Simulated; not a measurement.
# CoHg: one candidate structure, part 2 of 2

Where does CoHg go from the start given, rock salt type (Fm-3m, No. 225)?

DFT PBE, scalar-relativistic, plane waves, PAW. Earlier steps stand in the parts before.

## 4. Changed: ecutwfc 300 eV, hubbard.sites [{species: Co, l: d, u_eff: 5.0}], hubbard.double_counting amf, accuracy low


input.yaml

```yaml
crystal:
  lattice:
    - [0.0, 2.6333904199, 2.6333904199]
    - [2.6333904199, 0.0, 2.6333904199]
    - [2.6333904199, 2.6333904199, 0.0]
  atoms:
    - { symbol: Co, position: [0.0, 0.0, 0.0], spin: 1.7 }
    - { symbol: Hg, position: [0.5, 0.5, 0.5] }
basis:
  ecutwfc: "300 eV"
kpoints:
  mp_grid: { grid: [18, 18, 18] }
hamiltonian:
  xc: pbe
  hubbard: { sites: [{ species: Co, l: d, u_eff: 5.0 }], double_counting: amf }
scf:
  occupations: { method: gaussian, width: 0.1 }
output:
  forces: true
  eigenvalues: true
  stress: true
magnetization:
  spin_polarized: true
accuracy: low
```

Launch:

```sh
$ dft run input.yaml --threads 1 --pin off --max-ram 2560MiB --backend cpu --events-out ev --progress --plain --runs-dir out
```

The program printed:

```text
Warning: basis.ecutwfc = 300 eV is below the records' recommended 420 eV, and the density's cutoff is lower with it unless basis.ecutrho_ratio is high enough to keep the records' density cutoff: compare with a run at a higher cutoff
Warning: RAYON_NUM_THREADS=1 ignored (pool sized by the plan → 1); use --threads N
Co: projections on atomic orbitals take those of the free atom [Ne] 3s2 3p6 3d7 4s2, of charge +0.00 (hamiltonian.pseudopotentials.projection_atoms); the dataset's partial waves leave at most 1.4e-6 of an orbital's norm unspanned inside its sphere
Hg: projections on atomic orbitals take those of the free atom [Kr 4d10 4f14] 5s2 5p6 5d10 6s2, of charge +0.00 (hamiltonian.pseudopotentials.projection_atoms); the dataset's partial waves leave at most 1.0e-4 of an orbital's norm unspanned inside its sphere
Engine: dft, x86_64-unknown-linux-gnu
Pseudopotentials: kind: paw
Pseudopotential: Co, paw, valence charge 17, recommended cutoff 420 eV (normal), Co.paw
Pseudopotential: Hg, paw, valence charge 20, recommended cutoff 420 eV (normal), Hg.paw
Functional definition: PBE
  parameter kappa = 0.804
  parameter beta = 0.06672455060314922
  exchange = pbe_x(kappa = kappa, mu = beta*pi^2/3)
  correlation = pbe_c(beta = beta)
Crystal: 2 atoms, lattice volume = 36.524 Å³
Basis set: ecut = 300 eV, 411 PW (Γ), exchange–correlation on 48×48×48 points (8 copies of the dense FFT grid, shifted against one another)
Bands: 24, of which v1, the nominal top of the filled ones, is band 19 counted from 1 (18 counted from 0)
Symmetry: 48 space group operations
Space group: Fm-3m (ITA 225), of the structure as read, at distance tolerance 3.3e-5 Å
Magnetic group: BNS 225.116 (UNI 1618), of the structure as read, at distance tolerance 3.3e-5 Å
k-points: 195 of 5832
Non-local potential: Co, projectors of the file, l = 0: 3, l = 1: 2, l = 2: 3, l = 3: 1
Non-local potential: Hg, projectors of the file, l = 0: 3, l = 1: 2, l = 2: 2, l = 3: 1
PAW form: soft (Blöchl's): semilocal exchange-correlation on the pseudo side does not see the compensation charge
PAW one-centre angular grid: Co, 590 points (default); XC on 64 Gauss nodes
PAW one-centre angular grid: Hg, 590 points (default); XC on 64 Gauss nodes
Initial density: superposition of atomic densities (chi_scale 0.1, normalization cell)
Starting moments: Σ|m| = 1.7 μB on 1 of 2 sites
Initial wavefunctions: pseudopotential atomic-orbital guess
Functional: x = pbe(κ = 0.804, μ = 0.2195149727645171), c = pbe(β = 0.06672455060314922)
SCF iter   1: F=—  HF=-18939.510092 eV  |F-HF|=—  |Δ(HF+E_count)|=         —  Δρ=1.78e-1 (↑6.84e-2 ↓1.78e-1)  dr2=2.06e1  dr2_m=1.16e0  M=0.770 μB ∫|m|=0.831 μB  β_m=0.30  ethr=3.10e-3  ⟨swp⟩=4.9  Hψ=34429  notcnv=0
preconditioner: auto → Kerker (q_TF=auto, 2.734 Å⁻¹)  [metal: Δε(μ)=0.004 eV  Ē_g=10.204 eV  σ=0.100 eV  W_gap=0.03  n_scr=14 (ndim 8)  ℏωp=28.2 eV  f_vac=0.000  D(μ)=3.21/eV (n_scr^D=50)]
spin=Collinear: Kerker preconditioning applied to the charge; magnetization (m = ρ↑ − ρ↓) channel mixes plain (no charge-response kernel on spin).
SCF iter   2: F=—  HF=-18937.868636 eV  |F-HF|=—  |Δ(HF+E_count)|=    1.64e0  Δρ=4.51e-2 (↑3.63e-2 ↓4.51e-2)  dr2=1.04e0  dr2_m=2.46e-2  M=1.366 μB ∫|m|=1.460 μB  β_m=1.00  ethr=3.10e-3  ⟨swp⟩=3.0  Hψ=22428  notcnv=0  defer=423
SCF iter   3: F=—  HF=-18937.667996 eV  |F-HF|=—  |Δ(HF+E_count)|=   2.01e-1  Δρ=2.65e-2 (↑1.67e-2 ↓2.65e-2)  dr2=8.38e-1  dr2_m=2.53e-2  M=1.261 μB ∫|m|=1.374 μB  β_m=0.30  ethr=2.82e-3  ⟨swp⟩=2.1  Hψ=15845  notcnv=0  defer=348
SCF iter   4: F=—  HF=-18937.589320 eV  |F-HF|=—  |Δ(HF+E_count)|=   7.87e-2  Δρ=2.27e-2 (↑7.05e-3 ↓2.27e-2)  dr2=6.93e-2  dr2_m=4.35e-2  M=1.425 μB ∫|m|=1.517 μB  β_m=1.00  ethr=2.26e-3  ⟨swp⟩=2.3  Hψ=15096  notcnv=0  defer=353
SCF iter   5: F=—  HF=-18937.961357 eV  |F-HF|=—  |Δ(HF+E_count)|=   3.72e-1  Δρ=1.83e-2 (↑4.43e-3 ↓1.83e-2)  dr2=5.00e-2  dr2_m=3.02e-2  M=1.541 μB ∫|m|=1.619 μB  β_m=1.00  ethr=1.87e-4  ⟨swp⟩=2.0  Hψ=20969  notcnv=0  defer=354
SCF iter   6: F=—  HF=-18938.377419 eV  |F-HF|=—  |Δ(HF+E_count)|=   4.16e-1  Δρ=8.76e-3 (↑4.84e-3 ↓8.76e-3)  dr2=1.12e-2  dr2_m=8.10e-3  M=1.608 μB ∫|m|=1.682 μB  β_m=1.00  ethr=1.35e-4  ⟨swp⟩=3.0  Hψ=17466  notcnv=0  defer=355
SCF iter   7: F=—  HF=-18938.681030 eV  |F-HF|=—  |Δ(HF+E_count)|=   3.04e-1  Δρ=5.73e-3 (↑3.29e-3 ↓5.73e-3)  dr2=4.22e-3  dr2_m=2.32e-3  M=1.652 μB ∫|m|=1.721 μB  β_m=1.00  ethr=3.02e-5  ⟨swp⟩=2.4  Hψ=16081  notcnv=0  defer=337
SCF iter   8: F=—  HF=-18938.876383 eV  |F-HF|=—  |Δ(HF+E_count)|=   1.95e-1  Δρ=3.31e-3 (↑3.31e-3 ↓1.44e-3)  dr2=2.73e-3  dr2_m=1.43e-3  M=1.687 μB ∫|m|=1.750 μB  β_m=0.30  ethr=1.14e-5  ⟨swp⟩=2.1  Hψ=11863  notcnv=0  defer=330
Mixer restart at iter 8: flushing history
spin-set hold released at iteration 8 (site moments contracting): the magnetisation degrees of freedom join the quasi-Newton model from the next iteration; the mixer history was flushed
SCF iter   9: F=—  HF=-18938.990088 eV  |F-HF|=—  |Δ(HF+E_count)|=   1.14e-1  Δρ=3.12e-3 (↑3.12e-3 ↓1.94e-3)  dr2=1.45e-3  dr2_m=1.79e-3  M=1.706 μB ∫|m|=1.764 μB  β_m=0.65  ethr=7.37e-6  ⟨swp⟩=1.5  Hψ=13818  notcnv=0  defer=434
SCF iter  10: F=—  HF=-18939.127610 eV  |F-HF|=—  |Δ(HF+E_count)|=   1.38e-1  Δρ=6.00e-4 (↑5.79e-4 ↓6.00e-4)  dr2=1.35e-4  dr2_m=6.81e-5  M=1.759 μB ∫|m|=1.802 μB  β_m=0.70  ethr=3.92e-6  ⟨swp⟩=2.1  Hψ=16718  notcnv=0  defer=434
SCF iter  11: F=—  HF=-18939.128272 eV  |F-HF|=—  |Δ(HF+E_count)|=   6.62e-4  Δρ=5.47e-4 (↑5.47e-4 ↓4.66e-4)  dr2=1.84e-4  dr2_m=1.15e-5  M=1.758 μB ∫|m|=1.800 μB  β_m=0.65  ethr=3.65e-7  ⟨swp⟩=2.0  Hψ=18494  notcnv=0  defer=436
SCF iter  12: F=—  HF=-18939.128275 eV  |F-HF|=—  |Δ(HF+E_count)|=   2.79e-6  Δρ=1.87e-4 (↑1.75e-4 ↓1.87e-4)  dr2=1.10e-5  dr2_m=6.67e-6  M=1.759 μB ∫|m|=1.802 μB  β_m=0.76  ethr=3.65e-7  ⟨swp⟩=2.0  Hψ=10849  notcnv=0  defer=436
SCF iter  13: F=—  HF=-18939.128292 eV  |F-HF|=—  |Δ(HF+E_count)|=   1.78e-5  Δρ=4.05e-5 (↑4.05e-5 ↓3.21e-5)  dr2=1.50e-6  dr2_m=1.37e-7  M=1.760 μB ∫|m|=1.802 μB  β_m=0.88  ethr=2.98e-8  ⟨swp⟩=2.0  Hψ=14168  notcnv=0  defer=436
SCF iter  14: F=—  HF=-18939.128293 eV  |F-HF|=—  |Δ(HF+E_count)|=   3.90e-7  Δρ=2.77e-5 (↑2.77e-5 ↓1.76e-5)  dr2=3.71e-7  dr2_m=1.48e-8  M=1.761 μB ∫|m|=1.803 μB  β_m=0.94  ethr=4.06e-9  ⟨swp⟩=2.1  Hψ=11048  notcnv=0  defer=436
SCF iter  15: F=-18939.128293 eV  HF=-18939.128293 eV  |F-HF|=2.73e-10  |Δ(HF+E_count)|=   7.82e-9  Δρ=4.31e-6 (↑4.31e-6 ↓4.21e-6)  dr2=1.77e-8  dr2_m=6.51e-11  M=1.761 μB ∫|m|=1.803 μB  ethr=2.70e-10  ⟨swp⟩=6.9  Hψ=32819  notcnv=0
SCF 1 converged in 15 iterations: F = -18939.128293 eV  dr2 = 1.77e-8
Symmetry: 8 space group operations
k-points: 780 of 5832
Initial density: read from a saved state, or passed on in memory by an earlier SCF of this step, an earlier step, the calling program or the single point that the run made first
Starting moments: Σ|m| = 1.7 μB on 1 of 2 sites; this step starts from the density that it was given
Initial wavefunctions: those read from a saved state, or passed on in memory by an earlier step or the calling program
iter 1 solved again at ethr=4.79e-11 eV; its pass at ethr=2.70e-6 eV (dr2=1.77e-8 eV) is discarded
SCF iter   1: F=—  HF=-18939.128293 eV  |F-HF|=—  |Δ(HF+E_count)|=         —  Δρ=4.31e-6 (↑4.31e-6 ↓4.21e-6)  dr2=1.77e-8  dr2_m=6.49e-11  M=1.761 μB ∫|m|=1.803 μB  ethr=4.79e-11  ⟨swp⟩=1.0  Hψ=186885  notcnv=0
preconditioner: auto → Kerker (q_TF=auto, 2.734 Å⁻¹)  [metal: Δε(μ)=0.005 eV  Ē_g=11.103 eV  σ=0.100 eV  W_gap=0.03  n_scr=14 (ndim 8)  ℏωp=28.2 eV  f_vac=0.000  D(μ)=0.74/eV (n_scr^D=0)]
spin=Collinear: Kerker preconditioning applied to the charge; magnetization (m = ρ↑ − ρ↓) channel mixes plain (no charge-response kernel on spin).
SCF iter   2: F=-18939.128293 eV  HF=-18939.128293 eV  |F-HF|=4.82e-8  |Δ(HF+E_count)|=   1.26e-8  Δρ=9.59e-6 (↑9.59e-6 ↓5.24e-6)  dr2=4.88e-8  dr2_m=1.66e-9  M=1.761 μB ∫|m|=1.803 μB  ethr=4.78e-11  ⟨swp⟩=1.0  Hψ=162871  notcnv=0
SCF 2 converged in 2 iterations: F = -18939.128293 eV  dr2 = 4.88e-8
SCF converged after 15 iterations
Magnetization: 1.7607 μB (19.3804 up, 17.6196 down)
Absolute magnetization: 1.8020 μB (∫|ρ↑−ρ↓|, with the PAW one-centre terms)
Spin contamination: 0.1098 ħ² per cell (⟨S²⟩ above its minimum at these occupations)
Per-site moments (μB) at R_I (Å): [(1.6674530425805527, 1.0862735482087502), (0.0026096228566497163, 1.0862735482087502)]
Free energy (F): -18939.128293 eV
Harris-Foulkes:  -18939.128293 eV  (|F-HF|=2.73e-10)
Internal energy: -18939.124605 eV  (E = F + TS)
E sigma→0 (E₀):  -18939.126449 eV
Entropy (-TS):   -0.003688 eV (-1.844 meV/atom)
Fermi energy:    15.256869 eV
--- Per-component energies (eV) ---
  E_band       = -693.889840
  E_kinetic    = 1058.232947
  E_local      = -5850.289927  (includes V_loc(G=0)·N_el)
  E_nonlocal   = 550.884890
  E_hartree    = 2492.526709
  E_xc         = -377.642875
  E_vxc        = -465.034772  (∫ρ·V_xc dr)
  E_hubbard    = -2.602135  (on-site DFT+U / exact-exchange correction)
  E_vhub       = -5.204281  (the Hubbard potential's part of the band-sum identity)
  E_paw        = -11478.851526  (= ΣΔE_a)
  E_vpaw       = -967.530159  (= ΣTr[D̂ρ^β])
  E_aug_tail   = 0.000091  (compensation charges beyond the density's cutoff)
  E_ewald      = -5331.382778
  E_smearing   = -0.003688  (= −TS)
  E_closure    = -0.000000  (closes the sum)
  Σ components = -18939.128293   (vs F -18939.128293, Δ=0.00e0)
DFT+U double counting: amf (around mean field; hamiltonian.hubbard.double_counting)
--- Forces (eV/Å), atoms counted from 1 ---
  atom   1  Co    -0.00000000     0.00000000    -0.00000000
  atom   2  Hg     0.00000000     0.00000000    -0.00000000
  max |Σ_I F_I| component: 1.65e-28 eV/Å
--- Stress (GPa, compression-positive) ---
       10.438476       0.000000       0.000000
        0.000000      10.438476       0.000000
       -0.000000       0.000000      10.438476
  P = ⅓ Tr σ = 10.4385 GPa (104.385 kbar)
--- Band table (eV; the first three rows and the last of 390) ---
  k-point 0 ↑: bands = ["-100.2402", "-80.4397", "-48.6373", "-48.6373", "-48.6373", "-43.7977", "-43.7977", "-43.7977", "6.0249", "7.3700", "7.3700", "7.6491", "7.6491", "7.6491", "13.4948", "13.4948", "13.7791", "13.7791", "13.7791", "22.4142", "22.4142", "22.4142", "24.9910", "28.2076"]
  k-point 1 ↑: bands = ["-100.2402", "-80.4459", "-48.6389", "-48.6378", "-48.6378", "-43.8030", "-43.7993", "-43.7993", "6.0812", "7.3745", "7.3745", "7.6472", "7.6610", "7.6610", "13.4568", "13.4568", "13.7343", "13.7524", "13.7524", "21.9536", "22.4453", "22.4453", "24.9702", "28.1324"]
  k-point 2 ↑: bands = ["-100.2402", "-80.4493", "-48.6393", "-48.6383", "-48.6383", "-43.8037", "-43.8013", "-43.8013", "6.2493", "7.3961", "7.3961", "7.6492", "7.6998", "7.6998", "13.3574", "13.3574", "13.6799", "13.7193", "13.7193", "20.8483", "22.5347", "22.5347", "24.9757", "27.7435"]
  k-point 194 ↓: bands = ["-100.2299", "-78.5357", "-48.6375", "-48.6373", "-48.6332", "-41.9209", "-41.9204", "-41.9188", "7.2470", "7.5725", "7.8007", "7.8349", "8.3997", "11.7015", "12.4087", "12.4896", "12.8193", "15.2391", "15.8443", "15.9255", "19.0312", "19.5435", "26.4960", "27.3892"]
Occupation matrices written to <dir>
```

It took 43 s on 1 thread of Intel Xeon Platinum 8488C (Sapphire Rapids), shared host; peak memory 0.98 GiB.

```
    run     ending                                          energy change  pressure (GPa)  gap (eV)  abs. moment (μB)  force (eV/Å)  cycles  time
 step 3  converged                                                      0             0.0      0.00              1.69          0.00       -  76 s
variant  converged  -596.2 meV/atom (U changed: no physical gain or loss)            10.4      0.00              1.80          0.00      15  43 s
```

Changing the cutoff, Hubbard U and accuracy level moves the energy by -596.2 meV/atom, and the pressure goes from 0.0 to 10.4 GPa and the absolute moment goes from 1.69 to 1.80 μB. The U term adds an energy of its own, so the shift says nothing about which run is better. The log warns that the cutoff is under what these potentials recommend, so the shift holds truncation error.

## 5. Results

The summary covers parts 1 to 2. Changes of volume or cell count from the first structure of part 1.

Formation energies count from the elements, computed with the same settings in runs not shown here.

| quantity | value |
| --- | --- |
| cell (conventional) | a = 5.267 Å, b = 5.267 Å, c = 5.267 Å, α = 90.00°, β = 90.00°, γ = 90.00° |
| space group | Fm-3m (No. 225) |
| volume | 18.26 Å³/atom |
| gap on the mesh | none (metal) |
| formation energy from the elements | +0.838 eV/atom |
| largest moment | 1.55 μB |

**Reading.** The space group stayed Fm-3m, and from the first guess the volume went from 17.82 to 18.26 Å³/atom. The formation energy of +0.84 eV/atom is positive, so the elements lie lower than this structure; another structure of the compound can lie lower. Spin-orbit coupling is left out for Hg.
